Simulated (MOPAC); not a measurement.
**C2H6GeO (SMILES C=C[O][GeH3]): AM1**

Aim: the adiabatic ionisation energy of C2H6GeO at AM1, from 2 runs. 

The results are computed with MOPAC 23.2.5.

4 further runs of the same task are left out: 4 set aside as unsound or not needed.

**1. The system as given**

C2H6GeO: 10 atoms, total charge 0, spin state singlet. SMILES: `C=C[O][GeH3]`. All atoms were displaced at random from a relaxed shape. This is a higher conformer, about 10 kJ/mol above the lowest found by a separate search. The run starts from this shape.

Bond lengths: C1–C2 1.342 Å, C2–O3 1.342 Å, O3–Ge4 1.789 Å, C1–H5 1.093 Å, C1–H6 1.070 Å, C2–H7 1.113 Å, Ge4–H8 1.536 Å, Ge4–H9 1.543 Å, Ge4–H10 1.536 Å. Some angles: C1–C2–O3 122.5°, C2–O3–Ge4 120.1°, C1–C2–H7 121.2°, O3–C2–H7 116.3°, C2–C1–H5 118.5°, C2–C1–H6 120.7°, O3–Ge4–H8 108.5°, O3–Ge4–H9 108.2°, O3–Ge4–H10 104.7°, H5–C1–H6 120.8°.

**2. A geometry optimisation at AM1**

Input file input.mop:

```
AM1 GNORM=0.02 DISP GRADIENTS BONDS EF CYCLES=300 AUX(PRECISION=6) THREADS=1
C2H6GeO optimise
C=C[O][GeH3]
C      1.907120 1     0.222360 1     0.956435 1
C      0.628061 1     0.309542 1     0.559849 1
O      0.232915 1    -0.017824 1    -0.679692 1
Ge    -1.494043 1    -0.346939 1    -1.012557 1
H      2.159078 1     0.530680 1     1.974346 1
H      2.662036 1    -0.142907 1     0.291547 1
H     -0.162470 1     0.691881 1     1.244153 1
H     -1.833008 1    -1.749648 1    -0.486420 1
H     -2.336172 1     0.723615 1    -0.288512 1
H     -1.621260 1    -0.252847 1    -2.540070 1
```

Started as:

```console
$ mopac input.mop
```

input.out:

```text
MOPAC v23.2.5
AM1 CALCULATION RESULTS
[...]
 *  GNORM      - EXIT WHEN GRADIENT NORM DROPS BELOW 0.020
[...]
           Empirical Formula: C2 H6 O Ge  =    10 atoms
      MOLECULAR POINT GROUP   :   C1
[...]
 CYCLE:     1 TIME:   0.000 TIME LEFT:  2.00D  GRAD.:   109.957 HEAT: -13.15876
[...]
 CYCLE:    93 TIME:   0.000 TIME LEFT:  2.00D  GRAD.:     0.085 HEAT: -18.81057
[...]
     SCF FIELD WAS ACHIEVED
[...]
                              SUM =        -18.81057 KCAL/MOL = FINAL HEAT OF FORMATION
          TOTAL ENERGY            =       -740.47479 EV
          ELECTRONIC ENERGY       =      -2176.35585 EV
          CORE-CORE REPULSION     =       1435.88107 EV
          COSMO AREA              =        124.00 SQUARE ANGSTROMS
          COSMO VOLUME            =        112.83 CUBIC ANGSTROMS
          GRADIENT NORM           =          0.08541          =       0.02701 PER ATOM
          IONIZATION POTENTIAL    =          9.493951 EV
          HOMO LUMO ENERGIES (EV) =         -9.494  0.186
          NO. OF FILLED LEVELS    =         12
          MOLECULAR WEIGHT        =        118.6588         POINT GROUP:  C1
[...]
                             CARTESIAN COORDINATES
   1    C        1.697871684    -0.031028113     0.983894529
   2    C        0.607699582     0.546346719     0.460452492
   3    O        0.271227940     0.372099354    -0.844172655
   4   Ge       -1.434898079    -0.426453746    -0.942243313
   5    H        2.023113501     0.189701917     2.006426510
   6    H        2.326482991    -0.725508332     0.414563134
   7    H       -0.031809865     1.255634780     1.018555125
   8    H       -1.266745244    -1.845628452    -0.365557840
   9    H       -2.361151723     0.481638616    -0.111222721
  10    H       -1.683636184    -0.376553554    -2.460779721
           Empirical Formula: C2 H6 O Ge  =    10 atoms
[...]
              NET ATOMIC CHARGES AND DIPOLE CONTRIBUTIONS
  ATOM NO.   TYPE          CHARGE      No. of ELECS.   s-Pop       p-Pop
    1          C          -0.270589        4.2706     1.24778     3.02281
    2          C          -0.031089        4.0311     1.22732     2.80377
    3          O          -0.410013        6.4100     1.88711     4.52290
    4         Ge           0.698098        3.3019     0.91301     2.38889
    5          H           0.118699        0.8813     0.88130
    6          H           0.125740        0.8743     0.87426
    7          H           0.110417        0.8896     0.88958
    8          H          -0.118627        1.1186     1.11863
    9          H          -0.124329        1.1243     1.12433
   10          H          -0.098308        1.0983     1.09831
 DIPOLE           X         Y         Z       TOTAL
 POINT-CHG.    -2.174    -0.926     0.527     2.422
 HYBRID         0.368     0.254     0.244     0.509
 SUM           -1.807    -0.673     0.771     2.077
[...]
 * JOB ENDED NORMALLY *
[...]
```

Wall time 0.12 s (1 thread of Intel Xeon 6975P-C (Granite Rapids), shared host).

Step by step:

| step | energy from the first frame kept (eV) | largest force (eV/Å) |
| --- | --- | --- |
| 0 | 0.0000 | 3.0771 |
| 4 | -0.1876 | 1.0443 |
| 8 | -0.2029 | 0.1415 |
| 12 | -0.2096 | 0.1069 |
| 16 | -0.2146 | 0.0586 |
| 20 | -0.2180 | 0.0641 |
| 24 | -0.2207 | 0.0467 |
| 28 | -0.2231 | 0.0663 |
| 32 | -0.2291 | 0.1284 |
| 36 | -0.2374 | 0.0989 |
| 40 | -0.2395 | 0.0775 |
| 44 | -0.2413 | 0.0801 |
| 48 | -0.2415 | 0.0241 |
| 52 | -0.2416 | 0.0336 |
| 56 | -0.2421 | 0.0311 |
| 60 | -0.2429 | 0.0176 |
| 64 | -0.2443 | 0.0489 |
| 68 | -0.2450 | 0.0206 |
| 72 | -0.2450 | 0.0184 |
| 76 | -0.2451 | 0.0068 |
| 80 | -0.2451 | 0.0083 |
| 84 | -0.2451 | 0.0171 |
| 88 | -0.2451 | 0.0015 |
| 92 | -0.2451 | 0.0024 |

After the run. Bond lengths: C1–C2 1.340 Å, C2–O3 1.359 Å, O3–Ge4 1.886 Å, C1–H5 1.095 Å, C1–H6 1.096 Å, C2–H7 1.106 Å, Ge4–H8 1.541 Å, Ge4–H9 1.541 Å, Ge4–H10 1.540 Å. Some angles: C1–C2–O3 121.4°, C2–O3–Ge4 109.2°, C1–C2–H7 123.3°, O3–C2–H7 115.1°, C2–C1–H5 121.3°, C2–C1–H6 122.5°, O3–Ge4–H8 105.8°, O3–Ge4–H9 105.4°, O3–Ge4–H10 100.6°, H5–C1–H6 116.2°.

**3. The doublet cation: a geometry optimisation at AM1**

Input file c2h6geo.mop:

```
DOUBLET DISP UHF GNORM=0.05 CHARGE=1 CYCLES=300 AM1 AUX(PRECISION=6) THREADS=1
C2H6GeO

C      1.697872 +1    -0.031028 +1     0.983895 +1
C      0.607700 +1     0.546347 +1     0.460452 +1
O      0.271228 +1     0.372099 +1    -0.844173 +1
Ge    -1.434898 +1    -0.426454 +1    -0.942243 +1
H      2.023114 +1     0.189702 +1     2.006427 +1
H      2.326483 +1    -0.725508 +1     0.414563 +1
H     -0.031810 +1     1.255635 +1     1.018555 +1
H     -1.266745 +1    -1.845628 +1    -0.365558 +1
H     -2.361152 +1     0.481639 +1    -0.111223 +1
H     -1.683636 +1    -0.376554 +1    -2.460780 +1
```

Started as:

```console
$ mopac c2h6geo.mop
```

c2h6geo.out (excerpt; [...] marks lines left out):

```text
MOPAC v23.2.5
AM1 CALCULATION RESULTS
[...]
 *  GNORM      - EXIT WHEN GRADIENT NORM DROPS BELOW 0.050
[...]
           Empirical Formula: C2 H6 O Ge  =    10 atoms
      MOLECULAR POINT GROUP   :   C1
[...]
 CYCLE:     1 TIME:   0.008 TIME LEFT:  2.00D  GRAD.:   221.710 HEAT:  187.5150
[...]
 CYCLE:    78 TIME:   0.000 TIME LEFT:  2.00D  GRAD.:     0.046 HEAT:  167.9471
[...]
     SCF FIELD WAS ACHIEVED
[...]
                              SUM =        167.94711 KCAL/MOL = FINAL HEAT OF FORMATION
          TOTAL ENERGY            =       -732.37621 EV
          ELECTRONIC ENERGY       =      -2147.65914 EV
          CORE-CORE REPULSION     =       1415.28293 EV
          COSMO AREA              =        127.30 SQUARE ANGSTROMS
          COSMO VOLUME            =        114.62 CUBIC ANGSTROMS
          GRADIENT NORM           =          0.04640          =       0.01467 PER ATOM
          IONIZATION POTENTIAL    =         15.817221 EV
          ALPHA SOMO LUMO (EV)    =        -15.817 -5.710
          BETA  SOMO LUMO (EV)    =        -16.364 -6.981
          NO. OF ALPHA ELECTRONS  =         12
          NO. OF BETA  ELECTRONS  =         11
          MOLECULAR WEIGHT        =        118.6588         POINT GROUP:  Cs
[...]
                             CARTESIAN COORDINATES
[...]
              NET ATOMIC CHARGES AND DIPOLE CONTRIBUTIONS
  ATOM NO.   TYPE          CHARGE      No. of ELECS.   s-Pop       p-Pop
    1          C          -0.093907        4.0939     1.30285     2.79106
    2          C           0.197488        3.8025     1.26892     2.53359
    3          O          -0.299666        6.2997     1.86792     4.43174
    4         Ge           0.855456        3.1445     0.96801     2.17654
    5          H           0.188181        0.8118     0.81182
    6          H           0.189064        0.8109     0.81094
    7          H           0.174768        0.8252     0.82523
    8          H          -0.055739        1.0557     1.05574
    9          H          -0.100545        1.1005     1.10054
   10          H          -0.055102        1.0551     1.05510
 DIPOLE           X         Y         Z       TOTAL
 POINT-CHG.     2.510     1.649     2.974     4.227
 HYBRID         0.328     0.149     0.300     0.469
 SUM            2.839     1.799     3.274     4.692
[...]
                    (S**2)  =    0.771570
[...]
 * JOB ENDED NORMALLY *
[...]
```

It took 0.12 s on 1 thread of Intel Xeon 6975P-C (Granite Rapids), shared host.

Steps, from the record of the run:

| step | energy from the first frame kept (eV) | largest force (eV/Å) |
| --- | --- | --- |
| 0 | 0.0000 | 7.1549 |
| 4 | -0.4256 | 0.4984 |
| 8 | -0.5346 | 0.4393 |
| 12 | -0.6207 | 0.5172 |
| 16 | -0.7136 | 0.6715 |
| 20 | -0.7969 | 0.3377 |
| 24 | -0.8263 | 0.1613 |
| 28 | -0.8448 | 0.2006 |
| 32 | -0.8479 | 0.0610 |
| 36 | -0.8482 | 0.0184 |
| 40 | -0.8484 | 0.0095 |
| 44 | -0.8484 | 0.0069 |
| 48 | -0.8484 | 0.0059 |
| 52 | -0.8485 | 0.0023 |
| 56 | -0.8485 | 0.0068 |
| 60 | -0.8485 | 0.0014 |
| 64 | -0.8485 | 0.0028 |
| 68 | -0.8485 | 0.0040 |
| 72 | -0.8485 | 0.0036 |
| 76 | -0.8485 | 0.0017 |
| 77 | -0.8485 | 0.0010 |

After the run. Bond lengths: C1–C2 1.427 Å, C2–O3 1.284 Å, O3–Ge4 1.944 Å, C1–H5 1.100 Å, C1–H6 1.100 Å, C2–H7 1.114 Å, Ge4–H8 1.542 Å, Ge4–H9 1.537 Å, Ge4–H10 1.542 Å. Some angles: C1–C2–O3 118.5°, C2–O3–Ge4 122.5°, C1–C2–H7 120.6°, O3–C2–H7 120.8°, C2–C1–H5 119.7°, C2–C1–H6 121.2°, O3–Ge4–H8 99.3°, O3–Ge4–H9 101.7°, O3–Ge4–H10 99.3°, H5–C1–H6 119.1°.

**4. What came out**

Level: AM1.

| quantity | value |
| --- | --- |
| run 1, AM1: total energy at the end | -27.21195 Eh |
| run 1, AM1: dipole moment | 2.08 D |
| run 1, AM1: HOMO energy | -9.49 eV |
| run 1, AM1: LUMO energy | 0.19 eV |
| run 1, AM1: HOMO–LUMO gap | 9.68 eV |
| run 1, AM1: heat of formation | -18.8 kcal/mol |
| doublet cation: total energy at the end | -26.91433 Eh |
| doublet cation: HOMO energy (over α and β) | -15.82 eV |
| doublet cation: LUMO energy (over α and β) | -6.98 eV |
| doublet cation: heat of formation | 167.9 kcal/mol |
| doublet cation: ⟨S²⟩ | 0.772 |
| adiabatic ionisation energy (to the doublet cation, no zero-point term) | 8.099 eV |

The adiabatic ionisation energy (to the doublet cation, no zero-point term) is 8.10 eV (781 kJ/mol). The optimisation (run 1, AM1) took 92 steps and changed the energy by -0.245 eV. The optimisation (doublet cation) took 77 steps and changed the energy by -0.849 eV.
